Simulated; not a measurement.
# B: what a guessed cell relaxes into, part 4 of 4

Aim: relax a trial structure of B and see where it ends, then test the end with a random kick.

DFT PBE, scalar-relativistic, plane waves, PAW. The steps go on from the part before.

### Step 8. The kicked end on a coarse mesh

Input file input.yaml:

```yaml
crystal:
  lattice:
    - [3.0731338146, -0.7245051288, 0.0]
    - [-0.3635399745, 2.3420446151, 0.0]
    - [0.0, 0.0, 27.5270536355]
  atoms:
    - { symbol: B, position: [0.1445920103, 0.072034165, 0.3212213487] }
    - { symbol: B, position: [0.5731630111, -0.214271972, 0.3204016628] }
    - { symbol: B, position: [-0.1445987475, -0.0720315238, 0.2600185375] }
    - { symbol: B, position: [0.426843726, 0.2142693307, 0.2608511908] }
  periodic: [true, true, false]
basis:
  ecutwfc: 420
kpoints:
  mp_grid: { grid: [6, 8, 1] }
hamiltonian:
  xc: pbe
scf:
  occupations: { method: gaussian, width: 0.1 }
  lower_state_search: "off"
output:
  forces: true
  stress: true
  eigenvalues: true
```

Started as:

```bash
dft run input.yaml --threads 1 --pin off --max-ram 2048MiB --backend cpu --events-out ev --progress --plain --runs-dir out
```

The program printed (excerpt; [...] marks lines left out):

```text
[...]
SCF converged after 7 iterations
Free energy (F): -621.672879 eV
[...]
E sigma→0 (E₀):  -621.669439 eV
Entropy (-TS):   -0.006880 eV (-1.720 meV/atom)
Fermi energy:    -5.047664 eV
[...]
--- Forces (eV/Å), atoms counted from 1 ---
  atom   1  B     -0.13794700    -0.03793912    -0.01045094
  atom   2  B      0.27542690     0.07080014    -0.00131592
  atom   3  B      0.13794700     0.03793912     0.01045094
[...]
--- 2D stress c σ (N/m, compression-positive) ---
       -0.189994       0.700816       0.000000
        0.700817      -0.340262       0.000000
        0.000000       0.000000       0.000000
  P = ½ c Tr σ = -0.2651 N/m
--- Band table (eV; the first three rows and the last of 26) ---
  k-point 0: bands = ["-21.0501", "-14.9245", "-10.3446", "-9.5593", "-8.9626", "-1.7745 (-1.7745°)", "-0.9033 (-0.9033°)", "-0.3728 (-0.3776°)", "0.2922", "0.4925"]
[...]
  ° read free of the cell's end (the report's vacuum.weakly_bound_levels)
```

It took 4.8 s on 1 thread of AMD EPYC 7R13 (Zen 3), shared host; peak memory 0.43 GiB.

The probe gives largest force 0.28 eV/Å, gap on this mesh none (metal). The relaxation goes to the converged mesh at once.

### Step 9. Full relaxation (after the kick)

input.yaml: that of step 8 with these lines changed.

```diff
@@ -14,3 +14,3 @@
 kpoints:
-  mp_grid: { grid: [6, 8, 1] }
+  mp_grid: { grid: [16, 20, 1] }
 hamiltonian:
@@ -19,3 +19,2 @@
   occupations: { method: gaussian, width: 0.1 }
-  lower_state_search: "off"
 output:
@@ -24 +23,10 @@
   eigenvalues: true
+  write_density: true
+  write_potential: true
+  elf: true
+  volumetric_format: npy
+relax:
+  adjacent_minimum: "off"
+  f_tol: 0.01
+  max_steps: 80
+  cell: { stress_2d_tol: 0.02 }
```

Started as:

```bash
dft run input.yaml --threads 1 --pin off --max-ram 2048MiB --backend cpu --events-out ev --progress --plain --runs-dir out
```

The program printed:

```text
Warning: the atoms were moved onto the symmetric positions of the space group found under crystal.symmetry.tolerance 1.0e-5 (fractional; no operation is sought that the atoms, as they stand in a round, miss by more than twice it, and no atom is moved by as much as it), and the run uses the moved positions. Before a round's move an operation carried an atom to 1.80e-4 Å from where it should land, the largest such distance. Atom 0 (counting from 0) moved farthest, by 9.01e-5 Å; the longest move in fractions of the cell, of whichever atom, is 0.48 of the tolerance, in 1 round. To run the atoms as typed, lower crystal.symmetry.tolerance until the operations that they miss are no longer found, or set crystal.symmetry.detect: false (a key that needs symmetry detection or time reversal refuses this as the deck is read). The positions used, in the order of the run's atom list: position: [0.14459537890000004, 0.07203284439999999, 0.32122459055]; position: [0.5731596425500001, -0.21427065134999998, 0.32039842095]; position: [-0.14459537889999996, -0.07203284440000002, 0.26002177935]; position: [0.42684035745000004, 0.21427065135, 0.26084794895];
Warning: RAYON_NUM_THREADS=1 ignored (pool sized by the plan → 1); use --threads N
[... 8 set-up lines as earlier in the session ...]
Crystal: 4 atoms, lattice volume = 190.873 Å³
Basis set: ecut = 420 eV, 3689 PW (Γ), exchange–correlation on 48×32×384 points (8 copies of the dense FFT grid, shifted against one another)
Bands: 10, of which v1, the nominal top of the filled ones, is band 6 counted from 1 (5 counted from 0)
Symmetry: 2 space group operations
Space group: P-1 (ITA 2), of the structure as read, at distance tolerance 5.8e-5 Å
k-points: 162 of 320
[... 6 set-up lines as earlier in the session ...]
SCF iter   1: F=—  HF=-621.650954 eV  |F-HF|=—  |Δ(HF+E_count)|=         —  Δρ=3.93e-3  dr2=4.98e-2  ethr=1.77e-3  ⟨swp⟩=9.1  Hψ=17058  notcnv=0
preconditioner: auto → LDOS  [metal: Δε(μ)=0.007 eV  Ē_g=10.798 eV  σ=0.100 eV  W_gap=0.04  n_scr=14 (ndim 8)  ℏωp=9.3 eV  f_vac=0.769  D(μ)=1.20/eV (n_scr^D=8)  β→1.0]
SCF iter   2: F=—  HF=-621.649520 eV  |F-HF|=—  |Δ(HF+E_count)|=   1.43e-3  Δρ=2.84e-3  dr2=3.52e-2  ethr=4.15e-4  ⟨swp⟩=3.9  Hψ=5576  notcnv=0  defer=36
SCF iter   3: F=—  HF=-621.640878 eV  |F-HF|=—  |Δ(HF+E_count)|=   8.64e-3  Δρ=3.19e-4  dr2=3.35e-4  ethr=2.94e-4  ⟨swp⟩=2.5  Hψ=3010  notcnv=0  defer=38
SCF iter   4: F=—  HF=-621.640924 eV  |F-HF|=—  |Δ(HF+E_count)|=   4.52e-5  Δρ=6.26e-5  dr2=6.19e-6  ethr=2.79e-6  ⟨swp⟩=3.5  Hψ=4213  notcnv=0  defer=36
SCF iter   5: F=—  HF=-621.640945 eV  |F-HF|=—  |Δ(HF+E_count)|=   2.16e-5  Δρ=9.35e-6  dr2=4.91e-7  ethr=5.16e-8  ⟨swp⟩=3.4  Hψ=3621  notcnv=0  defer=36
iter 6 did not close the SCF: its close was put off until two iterations running show no level that it waits for move by more than its bar (scf_convergence_deferred on its scf_iter line)
SCF iter   6: F=-621.640946 eV  HF=-621.640946 eV  |F-HF|=2.87e-8  |Δ(HF+E_count)|=   3.04e-7  Δρ=2.31e-6  dr2=1.65e-8  ethr=8.33e-10  ⟨swp⟩=22.1  Hψ=20826  notcnv=0
iter 7 did not close the SCF: its close was put off until two iterations running show no level that it waits for move by more than its bar (scf_convergence_deferred on its scf_iter line)
SCF iter   7: F=-621.640946 eV  HF=-621.640946 eV  |F-HF|=1.25e-8  |Δ(HF+E_count)|=   2.20e-8  Δρ=7.69e-7  dr2=1.31e-9  ethr=1.37e-10  ⟨swp⟩=11.5  Hψ=14445  notcnv=0
SCF iter   8: F=-621.640946 eV  HF=-621.640946 eV  |F-HF|=2.31e-9  |Δ(HF+E_count)|=   1.05e-8  Δρ=1.39e-7  dr2=2.06e-11  ethr=1.09e-11  ⟨swp⟩=10.5  Hψ=14434  notcnv=0
SCF 1 converged in 8 iterations: F = -621.640946 eV  dr2 = 2.06e-11
relax step   1: F+E_penalty+E_count = -621.64094558 eV  Δ(F+E_penalty+E_count) = +0.000e0 eV  max|allowed force component| = 1.287e-1 eV/Å  Δτ_max = 0.0000 Å  P = +0.384 N/m  Ω = 190.873 Å³  fix = [c, alpha, beta]  reactions: c +0.000 N/m; alpha +0.000, beta +0.000 N/m/rad  (8 SCF iters, dr2 threshold 1.00e-7 eV, accepted)
Crystal: 4 atoms, lattice volume = 191.479 Å³
Basis set: ecut = 420 eV, 3697 PW (Γ), exchange–correlation on 48×32×384 points (8 copies of the dense FFT grid, shifted against one another)
[... 2 set-up lines as earlier in the session ...]
iter 1 solved again at ethr=2.08e-6 eV; its pass at ethr=3.10e-3 eV (dr2=2.50e-4 eV) is discarded
SCF iter   1: F=—  HF=-621.644094 eV  |F-HF|=—  |Δ(HF+E_count)|=         —  Δρ=3.49e-4  dr2=2.51e-4  ethr=2.08e-6  ⟨swp⟩=4.3  Hψ=17662  notcnv=0
preconditioner: auto → LDOS  [metal: Δε(μ)=0.022 eV  Ē_g=10.853 eV  σ=0.100 eV  W_gap=0.12  n_scr=14 (ndim 8)  ℏωp=9.3 eV  f_vac=0.780  D(μ)=1.05/eV (n_scr^D=8)  β→1.0]
SCF iter   2: F=—  HF=-621.644055 eV  |F-HF|=—  |Δ(HF+E_count)|=   3.98e-5  Δρ=1.74e-4  dr2=1.54e-4  ethr=2.08e-6  ⟨swp⟩=2.1  Hψ=2769  notcnv=0
SCF iter   3: F=—  HF=-621.644018 eV  |F-HF|=—  |Δ(HF+E_count)|=   3.64e-5  Δρ=4.66e-5  dr2=5.15e-6  ethr=1.28e-6  ⟨swp⟩=3.5  Hψ=3495  notcnv=0
iter 4 did not close the SCF: its close was put off until two iterations running show no level that it waits for move by more than its bar (scf_convergence_deferred on its scf_iter line)
SCF iter   4: F=-621.644020 eV  HF=-621.644019 eV  |F-HF|=4.43e-7  |Δ(HF+E_count)|=   1.30e-6  Δρ=1.08e-5  dr2=2.61e-7  ethr=3.33e-9  ⟨swp⟩=19.0  Hψ=22625  notcnv=0
iter 5 did not close the SCF: its close was put off until two iterations running show no level that it waits for move by more than its bar (scf_convergence_deferred on its scf_iter line)
SCF iter   5: F=-621.644020 eV  HF=-621.644020 eV  |F-HF|=6.43e-8  |Δ(HF+E_count)|=   4.41e-7  Δρ=1.80e-6  dr2=5.41e-9  ethr=2.17e-9  ⟨swp⟩=13.4  Hψ=16649  notcnv=0
iter 6 did not close the SCF: its close was put off until two iterations running show no level that it waits for move by more than its bar (scf_convergence_deferred on its scf_iter line)
SCF iter   6: F=-621.644020 eV  HF=-621.644020 eV  |F-HF|=3.80e-9  |Δ(HF+E_count)|=   6.17e-8  Δρ=3.69e-7  dr2=3.01e-10  ethr=4.51e-11  ⟨swp⟩=11.4  Hψ=14934  notcnv=0
SCF iter   7: F=-621.644020 eV  HF=-621.644020 eV  |F-HF|=2.99e-10  |Δ(HF+E_count)|=   3.61e-9  Δρ=8.23e-8  dr2=1.29e-11  ethr=2.51e-12  ⟨swp⟩=9.4  Hψ=13331  notcnv=0
SCF 2 converged in 7 iterations: F = -621.644020 eV  dr2 = 1.29e-11
relax step   2: F+E_penalty+E_count = -621.64401998 eV  Δ(F+E_penalty+E_count) = -3.074e-3 eV  max|allowed force component| = 1.175e-1 eV/Å  Δτ_max = 0.0039 Å  P = +0.367 N/m  Ω = 191.479 Å³  energy of the carried Pulay correction = -2.279e-4 eV  fix = [c, alpha, beta]  reactions: c -0.000 N/m; alpha +0.000, beta +0.000 N/m/rad  (7 SCF iters, dr2 threshold 4.00e-7 eV, accepted)
Crystal: 4 atoms, lattice volume = 194.493 Å³
Basis set: ecut = 420 eV, 3771 PW (Γ), exchange–correlation on 48×32×384 points (8 copies of the dense FFT grid, shifted against one another)
iter 1 solved again at ethr=1.39e-4 eV; its pass at ethr=3.10e-3 eV (dr2=1.67e-2 eV) is discarded
SCF iter   1: F=—  HF=-621.657324 eV  |F-HF|=—  |Δ(HF+E_count)|=         —  Δρ=2.46e-3  dr2=1.63e-2  ethr=1.39e-4  ⟨swp⟩=2.6  Hψ=18138  notcnv=0
preconditioner: auto → LDOS  [metal: Δε(μ)=0.030 eV  Ē_g=10.854 eV  σ=0.100 eV  W_gap=0.16  n_scr=14 (ndim 8)  ℏωp=9.2 eV  f_vac=0.783  D(μ)=0.99/eV (n_scr^D=8)  β→1.0]
SCF iter   2: F=—  HF=-621.656338 eV  |F-HF|=—  |Δ(HF+E_count)|=   9.86e-4  Δρ=1.67e-3  dr2=1.41e-2  ethr=1.36e-4  ⟨swp⟩=2.5  Hψ=3456  notcnv=0  defer=1
SCF iter   3: F=—  HF=-621.652309 eV  |F-HF|=—  |Δ(HF+E_count)|=   4.03e-3  Δρ=2.32e-4  dr2=9.82e-5  ethr=1.18e-4  ⟨swp⟩=3.2  Hψ=3520  notcnv=0  defer=1
SCF iter   4: F=—  HF=-621.652312 eV  |F-HF|=—  |Δ(HF+E_count)|=   3.06e-6  Δρ=4.48e-5  dr2=6.73e-6  ethr=8.19e-7  ⟨swp⟩=3.5  Hψ=4181  notcnv=0  defer=3
iter 5 did not close the SCF: its close was put off until two iterations running show no level that it waits for move by more than its bar (scf_convergence_deferred on its scf_iter line)
SCF iter   5: F=-621.652317 eV  HF=-621.652316 eV  |F-HF|=5.10e-7  |Δ(HF+E_count)|=   4.30e-6  Δρ=8.25e-6  dr2=9.08e-8  ethr=3.33e-9  ⟨swp⟩=20.4  Hψ=23606  notcnv=0
iter 6 did not close the SCF: its close was put off until two iterations running show no level that it waits for move by more than its bar (scf_convergence_deferred on its scf_iter line)
SCF iter   6: F=-621.652317 eV  HF=-621.652317 eV  |F-HF|=3.31e-8  |Δ(HF+E_count)|=   4.94e-7  Δρ=1.76e-6  dr2=5.34e-9  ethr=7.57e-10  ⟨swp⟩=13.4  Hψ=16350  notcnv=0
iter 7 did not close the SCF: its close was put off until two iterations running show no level that it waits for move by more than its bar (scf_convergence_deferred on its scf_iter line)
SCF iter   7: F=-621.652317 eV  HF=-621.652317 eV  |F-HF|=6.59e-9  |Δ(HF+E_count)|=   2.78e-8  Δρ=3.69e-7  dr2=2.89e-10  ethr=4.45e-11  ⟨swp⟩=11.0  Hψ=14663  notcnv=0
SCF iter   8: F=-621.652317 eV  HF=-621.652317 eV  |F-HF|=2.45e-10  |Δ(HF+E_count)|=   6.45e-9  Δρ=7.88e-8  dr2=1.16e-11  ethr=2.41e-12  ⟨swp⟩=9.7  Hψ=13533  notcnv=0
SCF 3 converged in 8 iterations: F = -621.652317 eV  dr2 = 1.16e-11
relax step   3: F+E_penalty+E_count = -621.65231689 eV  Δ(F+E_penalty+E_count) = -8.297e-3 eV  max|allowed force component| = 9.403e-2 eV/Å  Δτ_max = 0.0273 Å  P = -0.001 N/m  Ω = 194.493 Å³  energy of the carried Pulay correction = -1.352e-3 eV  fix = [c, alpha, beta]  reactions: c -0.000 N/m; alpha +0.000, beta -0.000 N/m/rad  (8 SCF iters, dr2 threshold 4.00e-7 eV, accepted)
[... 16 lines left out ...]
relax step   4: F+E_penalty+E_count = -621.57504589 eV  Δ(F+E_penalty+E_count) = +7.727e-2 eV  max|allowed force component| = 7.195e-1 eV/Å  Δτ_max = 0.0748 Å  P = +1.763 N/m  Ω = 191.632 Å³  energy of the carried Pulay correction = -2.854e-4 eV  fix = [c, alpha, beta]  (8 SCF iters, dr2 threshold 4.00e-7 eV, rejected (line search))
[... 18 lines left out ...]
relax step   5: F+E_penalty+E_count = -621.65686281 eV  Δ(F+E_penalty+E_count) = -4.546e-3 eV  max|allowed force component| = 4.059e-2 eV/Å  Δτ_max = 0.0264 Å  P = +0.480 N/m  Ω = 195.622 Å³  energy of the carried Pulay correction = -1.769e-3 eV  fix = [c, alpha, beta]  reactions: c -0.000 N/m; alpha -0.000, beta -0.000 N/m/rad  (11 SCF iters, accepted)
[... 16 lines left out ...]
relax step   6: F+E_penalty+E_count = -621.66647807 eV  Δ(F+E_penalty+E_count) = -9.615e-3 eV  max|allowed force component| = 1.418e-1 eV/Å  Δτ_max = 0.0426 Å  P = +0.004 N/m  Ω = 200.003 Å³  energy of the carried Pulay correction = -3.363e-3 eV  fix = [c, alpha, beta]  reactions: c -0.000 N/m; alpha +0.000, beta +0.000 N/m/rad  (8 SCF iters, dr2 threshold 4.00e-7 eV, accepted)
[... 15 lines left out ...]
relax step   7: F+E_penalty+E_count = -621.71061047 eV  Δ(F+E_penalty+E_count) = -4.413e-2 eV  max|allowed force component| = 8.435e-2 eV/Å  Δτ_max = 0.0653 Å  P = +0.953 N/m  Ω = 205.002 Å³  energy of the carried Pulay correction = -5.139e-3 eV  fix = [c, alpha, beta]  reactions: c +0.000 N/m; alpha +0.000, beta +0.000 N/m/rad  (8 SCF iters, dr2 threshold 4.00e-7 eV, accepted)
[... 15 lines left out ...]
relax step   8: F+E_penalty+E_count = -621.70837300 eV  Δ(F+E_penalty+E_count) = +2.237e-3 eV  max|allowed force component| = 2.551e-1 eV/Å  Δτ_max = 0.0601 Å  P = -0.719 N/m  Ω = 212.610 Å³  energy of the carried Pulay correction = -7.758e-3 eV  fix = [c, alpha, beta]  reactions: c +0.000 N/m; alpha +0.000, beta +0.000 N/m/rad  (8 SCF iters, dr2 threshold 4.00e-7 eV, accepted)
[... 15 lines left out ...]
relax step   9: F+E_penalty+E_count = -621.71612185 eV  Δ(F+E_penalty+E_count) = -7.749e-3 eV  max|allowed force component| = 2.230e-1 eV/Å  Δτ_max = 0.0580 Å  P = -0.061 N/m  Ω = 208.520 Å³  energy of the carried Pulay correction = -6.362e-3 eV  fix = [c, alpha, beta]  reactions: c +0.000 N/m; alpha -0.000, beta -0.000 N/m/rad  (8 SCF iters, dr2 threshold 4.00e-7 eV, accepted)
Crystal: 4 atoms, lattice volume = 208.617 Å³
Basis set: ecut = 420 eV, 4103 PW (Γ), exchange–correlation on 48×32×384 points (8 copies of the dense FFT grid, shifted against one another)
iter 1 solved again at ethr=5.22e-4 eV; its pass at ethr=3.10e-3 eV (dr2=6.26e-2 eV) is discarded
SCF iter   1: F=—  HF=-621.732862 eV  |F-HF|=—  |Δ(HF+E_count)|=         —  Δρ=4.43e-3  dr2=6.24e-2  ethr=5.22e-4  ⟨swp⟩=2.1  Hψ=17221  notcnv=0
preconditioner: auto → LDOS  [metal: Δε(μ)=0.010 eV  Ē_g=10.968 eV  σ=0.100 eV  W_gap=0.05  n_scr=14 (ndim 8)  ℏωp=8.9 eV  f_vac=0.787  D(μ)=1.20/eV (n_scr^D=8)  β→1.0]
SCF iter   2: F=—  HF=-621.720580 eV  |F-HF|=—  |Δ(HF+E_count)|=   1.23e-2  Δρ=2.49e-3  dr2=2.32e-2  ethr=5.20e-4  ⟨swp⟩=3.2  Hψ=3603  notcnv=0  defer=3
SCF iter   3: F=—  HF=-621.713633 eV  |F-HF|=—  |Δ(HF+E_count)|=   6.95e-3  Δρ=3.27e-4  dr2=1.54e-4  ethr=1.93e-4  ⟨swp⟩=3.2  Hψ=4802  notcnv=0  defer=3
SCF iter   4: F=—  HF=-621.713751 eV  |F-HF|=—  |Δ(HF+E_count)|=   1.18e-4  Δρ=9.48e-5  dr2=1.66e-5  ethr=1.29e-6  ⟨swp⟩=3.4  Hψ=3705  notcnv=0  defer=3
SCF iter   5: F=—  HF=-621.713764 eV  |F-HF|=—  |Δ(HF+E_count)|=   1.28e-5  Δρ=1.66e-5  dr2=4.86e-7  ethr=1.39e-7  ⟨swp⟩=2.8  Hψ=2874  notcnv=0  defer=3
iter 6 did not close the SCF: its close was put off until two iterations running show no level that it waits for move by more than its bar (scf_convergence_deferred on its scf_iter line)
SCF iter   6: F=-621.713765 eV  HF=-621.713765 eV  |F-HF|=8.91e-8  |Δ(HF+E_count)|=   1.24e-6  Δρ=2.67e-6  dr2=1.85e-8  ethr=3.33e-9  ⟨swp⟩=20.9  Hψ=21075  notcnv=0
iter 7 did not close the SCF: its close was put off until two iterations running show no level that it waits for move by more than its bar (scf_convergence_deferred on its scf_iter line)
SCF iter   7: F=-621.713765 eV  HF=-621.713765 eV  |F-HF|=4.69e-9  |Δ(HF+E_count)|=   8.97e-8  Δρ=4.98e-7  dr2=1.03e-9  ethr=1.54e-10  ⟨swp⟩=11.5  Hψ=14608  notcnv=0
SCF iter   8: F=-621.713765 eV  HF=-621.713765 eV  |F-HF|=2.70e-10  |Δ(HF+E_count)|=   4.80e-9  Δρ=1.19e-7  dr2=5.08e-11  ethr=8.58e-12  ⟨swp⟩=9.3  Hψ=12434  notcnv=0
SCF 10 converged in 8 iterations: F = -621.713765 eV  dr2 = 5.08e-11
relax step  10: F+E_penalty+E_count = -621.71376494 eV  Δ(F+E_penalty+E_count) = +2.357e-3 eV  max|allowed force component| = 2.684e-1 eV/Å  Δτ_max = 0.0380 Å  P = +0.538 N/m  Ω = 208.617 Å³  energy of the carried Pulay correction = -6.396e-3 eV  fix = [c, alpha, beta]  (8 SCF iters, dr2 threshold 4.00e-7 eV, rejected (line search))
Crystal: 4 atoms, lattice volume = 209.395 Å³
Basis set: ecut = 420 eV, 4127 PW (Γ), exchange–correlation on 48×32×384 points (8 copies of the dense FFT grid, shifted against one another)
iter 1 solved again at ethr=1.62e-4 eV; its pass at ethr=3.10e-3 eV (dr2=1.95e-2 eV) is discarded
SCF iter   1: F=—  HF=-621.728284 eV  |F-HF|=—  |Δ(HF+E_count)|=         —  Δρ=2.49e-3  dr2=1.88e-2  ethr=1.62e-4  ⟨swp⟩=2.2  Hψ=16272  notcnv=0
preconditioner: auto → LDOS  [metal: Δε(μ)=0.033 eV  Ē_g=10.769 eV  σ=0.100 eV  W_gap=0.18  n_scr=14 (ndim 8)  ℏωp=8.9 eV  f_vac=0.784  D(μ)=0.97/eV (n_scr^D=8)  β→1.0]
Step cancelled. What follows is not a result of the run: it is the report of the last solve that finished, which converged after 8 SCF iterations.
Free energy (F): -621.713765 eV
Harris-Foulkes:  -621.713765 eV  (|F-HF|=2.70e-10)
Internal energy: -621.708586 eV  (E = F + TS)
E sigma→0 (E₀):  -621.711176 eV
Entropy (-TS):   -0.005179 eV (-1.295 meV/atom)
Fermi energy:    -5.421937 eV
--- Per-component energies (eV) ---
  E_band       = -136.053364
  E_kinetic    = 194.738298
  E_local      = -10204.690752  (includes V_loc(G=0)·N_el)
  E_nonlocal   = 47.248214
  E_hartree    = 4994.254223
  E_xc         = -127.530593
  E_vxc        = -151.091431  (∫ρ·V_xc dr)
  E_paw        = -314.483587  (= ΣΔE_a)
  E_vpaw       = -10.766517  (= ΣTr[D̂ρ^β])
  E_aug_tail   = -0.000012  (compensation charges beyond the density's cutoff)
  E_ewald      = 4788.755623
  E_smearing   = -0.005179  (= −TS)
  E_closure    = -0.000000  (closes the sum)
  Σ components = -621.713765   (vs F -621.713765, Δ=0.00e0)
--- Forces (eV/Å), atoms counted from 1 ---
  atom   1  B     -0.25225879     0.00174078     0.11364438
  atom   2  B     -0.22138567    -0.13387158     0.26843905
  atom   3  B      0.25225879    -0.00174078    -0.11364438
  atom   4  B      0.22138567     0.13387158    -0.26843905
  max |Σ_I F_I| component: 2.78e-17 eV/Å
--- 2D stress c σ (N/m, compression-positive) ---
        0.320715      -0.360154      -0.000000
       -0.360152       0.451911       0.000000
       -0.000000       0.000000       0.000000
  P = ½ c Tr σ = 0.3863 N/m
--- Band table (eV; the first three rows and the last of 162) ---
  k-point 0: bands = ["-20.7641", "-13.6277", "-9.2396", "-9.0387", "-7.8326", "-4.6850", "-1.2772", "-1.0242", "-0.3303", "0.3997"]
  k-point 1: bands = ["-20.7152", "-13.5808", "-9.2088", "-9.1530", "-7.7493", "-4.9733", "-1.5608", "-0.9639", "-0.2518", "0.4638"]
  k-point 2: bands = ["-20.5684", "-13.4409", "-9.4729", "-9.0567", "-7.6049", "-5.7066", "-2.1780", "-0.7853", "-0.0463", "0.6540"]
  k-point 161: bands = ["-16.5184", "-15.3131", "-9.8912", "-9.4016", "-8.9284", "-8.7562", "-4.8420", "-1.3679", "1.2525", "1.3440"]
  the weakly bound empty levels are not read free of the cell's end (walk_step)
End of that report.
Error: SIGTERM received: cancelled by the caller after 1 completed SCF iterations
```

It took 4.6 min on 1 thread of AMD EPYC 7R13 (Zen 3), shared host.

The run hit its time limit, so its numbers aren't used.

### Step 10. What came out

This closing draws on all 4 parts. Changes of volume or cell count from the first structure of part 1.

| quantity | value |
| --- | --- |
| symmetry at the first end (tolerance 0.05 Å) | layer group p4/mmm (No. 61) |
| relaxed cell | a = 1.823 Å, b = 1.823 Å, γ = 90.0° |
| area | 1.66 Å²/atom |
| thickness between outermost nuclei | 1.75 Å |
| energy over the standard state | +1.18 eV/atom |
| gap on the mesh | none (metal) |

**Reading.** The layer group p4/mmm (No. 61) is kept, and the area per atom shrinks by 23.0 % from the first guess. It lies above the element's standard state, so it is metastable at best. The kicked cell fell well below the first end on the coarse mesh, so that end is a saddle point or a shallow minimum. Where forces pass 15 eV/Å atoms stand far too close, the PAW spheres overlap strongly and those numbers are rough.
